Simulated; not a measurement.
**ClFH4Si2: rigid torsion scan**

Aim: a rigid torsion scan, for ClFH4Si2, run from a script.

All numbers are computed with the Python package of the program. Level of theory: CAM-B3LYP/def2-SVP.

## (1) The structure

Bond lengths: F1–Si2 1.551 Å, Si2–Si3 2.295 Å, Si3–Cl4 2.144 Å, Si2–H5 1.504 Å, Si2–H6 1.500 Å, Si3–H7 1.440 Å, Si3–H8 1.486 Å. Angles: F1–Si2–Si3 109.3°, F1–Si2–H5 109.6°, F1–Si2–H6 107.5°, Si3–Si2–H5 110.4°, Si3–Si2–H6 112.3°, H5–Si2–H6 107.7°, Si2–Si3–Cl4 109.8°, Si2–Si3–H7 113.8°, Si2–Si3–H8 111.4°, Cl4–Si3–H7 106.5°, Cl4–Si3–H8 103.4°, H7–Si3–H8 111.3°.

No structure file is read: the coordinates are typed or built in the script.

## (2) The code

File run_torsion.py:

```python
import warnings

import dft as az
from ase import Atoms

warnings.simplefilter("ignore", az.DeckWarning)

atoms = Atoms(["F", "Si", "Si", "Cl", "H", "H", "H", "H"], positions=[
    (-1.5574, 1.6019, 0.4721),
    (-0.1641, 1.1609, -0.0482),
    (-0.0019, -1.1258, 0.0658),
    (1.9492, -1.7474, -0.5704),
    (0.0177, 1.6296, -1.4658),
    (0.8688, 1.8482, 0.7941),
    (-0.9447, -1.818, -0.7735),
    (-0.0755, -1.6065, 1.4702),
])

first = (
    az.Crystal.molecule_from_ase(atoms).calculation()
    .basis(gaussian="def2-SVP")
    .functional("cam_b3lyp")
    .relax(force_tolerance=0.02, max_steps=80)
)
atoms.positions = first.run(threads=1).report["positions_ang"]

start = atoms.get_dihedral(0, 1, 2, 3)
energies = {}
for turn in range(0, 360, 40):
    turned = atoms.copy()
    turned.set_dihedral(0, 1, 2, 3, start + turn, indices=[2, 3, 6, 7])
    calculation = az.Crystal.molecule_from_ase(turned).calculation()
    calculation = calculation.basis(gaussian="def2-SVP").functional("cam_b3lyp")
    energies[round((start + turn) % 360)] = calculation.run(threads=1).report["free_energy_ev"]
floor = min(energies.values())
print("dihedral F0-Si1-Si2-Cl3 (deg)   E - E(min) (eV)")
for angle, e in sorted(energies.items()):
    print(f"{angle:8d} {(e - floor):14.3f}  " + "#" * int(30 * (e - floor) / max(max(energies.values()) - floor, 1e-9)))
```

## (3) The run

The run is started by

```sh
> python run_torsion.py
```

What it wrote:

```text
dihedral F0-Si1-Si2-Cl3 (deg)   E - E(min) (eV)
      20          0.087  #############################
      60          0.036  ############
     100          0.064  #####################
     140          0.049  ################
     180          0.000
     220          0.051  #################
     260          0.063  #####################
     300          0.036  ############
     340          0.088  ##############################
```

Wall time 59 s (1 thread of Arm Neoverse V1, shared host); peak memory 0.26 GiB.

## (4) How the relaxation of run 0 went

Step by step:

```csv
step,energy from step 1 (eV),largest force component (eV/Å)
1,0.0000,3.0961
2,-0.1623,1.5193
3,-0.2098,0.2094
4,-0.2098,0.1666
5,-0.2159,0.0095
```

Step 1 is the start.

Before: Bond lengths: F1–Si2 1.551 Å, Si2–Si3 2.295 Å, Si3–Cl4 2.144 Å, Si2–H5 1.504 Å, Si2–H6 1.500 Å, Si3–H7 1.440 Å, Si3–H8 1.486 Å. Angles: F1–Si2–Si3 109.3°, F1–Si2–H5 109.6°, F1–Si2–H6 107.5°, Si3–Si2–H5 110.4°, Si3–Si2–H6 112.3°, H5–Si2–H6 107.7°, Si2–Si3–Cl4 109.8°, Si2–Si3–H7 113.8°, Si2–Si3–H8 111.4°, Cl4–Si3–H7 106.5°, Cl4–Si3–H8 103.4°, H7–Si3–H8 111.3°.

After: Bond lengths: F1–Si2 1.628 Å, Si2–Si3 2.341 Å, Si3–Cl4 2.081 Å, Si2–H5 1.486 Å, Si2–H6 1.486 Å, Si3–H7 1.485 Å, Si3–H8 1.485 Å. Angles: F1–Si2–Si3 108.8°, F1–Si2–H5 108.4°, F1–Si2–H6 108.4°, Si3–Si2–H5 110.7°, Si3–Si2–H6 110.5°, H5–Si2–H6 109.9°, Si2–Si3–Cl4 104.9°, Si2–Si3–H7 112.6°, Si2–Si3–H8 112.5°, Cl4–Si3–H7 108.8°, Cl4–Si3–H8 108.7°, H7–Si3–H8 109.1°.

Run 0 is this relaxation; the runs after it count from 1.

## (5) The engine's runs

The 9 runs, in the order started:

```csv
run,turn (°),energy from run 1 (eV),SCF cycles,CPU time (s)
1,0,0.0000,16,3.7
2,40,0.0507,16,3.4
3,80,0.0631,15,3.4
4,120,0.0363,16,3.6
5,160,0.0884,16,3.5
6,200,0.0874,16,3.6
7,240,0.0361,16,3.7
8,280,0.0642,15,3.3
9,320,0.0495,16,3.3
```

## (6) Summary of results

| quantity | value |
| --- | --- |
| runs compared | 9 |
| range of energy | 0.088 eV |
| lowest point, turn (°) | 0 |

In words: The lowest point is at 180° and the highest at 340°, 0.088 eV (8.5 kJ/mol) above it, with the rest of the molecule held. Run 0: After 4 moves the largest shift is 0.126 Å, of atom 4 (Cl). The scan is rigid and the energies are electronic, in a modest basis. With rigid groups the curve can differ much from the relaxed path, the start wasn't checked as a minimum of this torsion, and equivalent turns needn't return to the same energy.
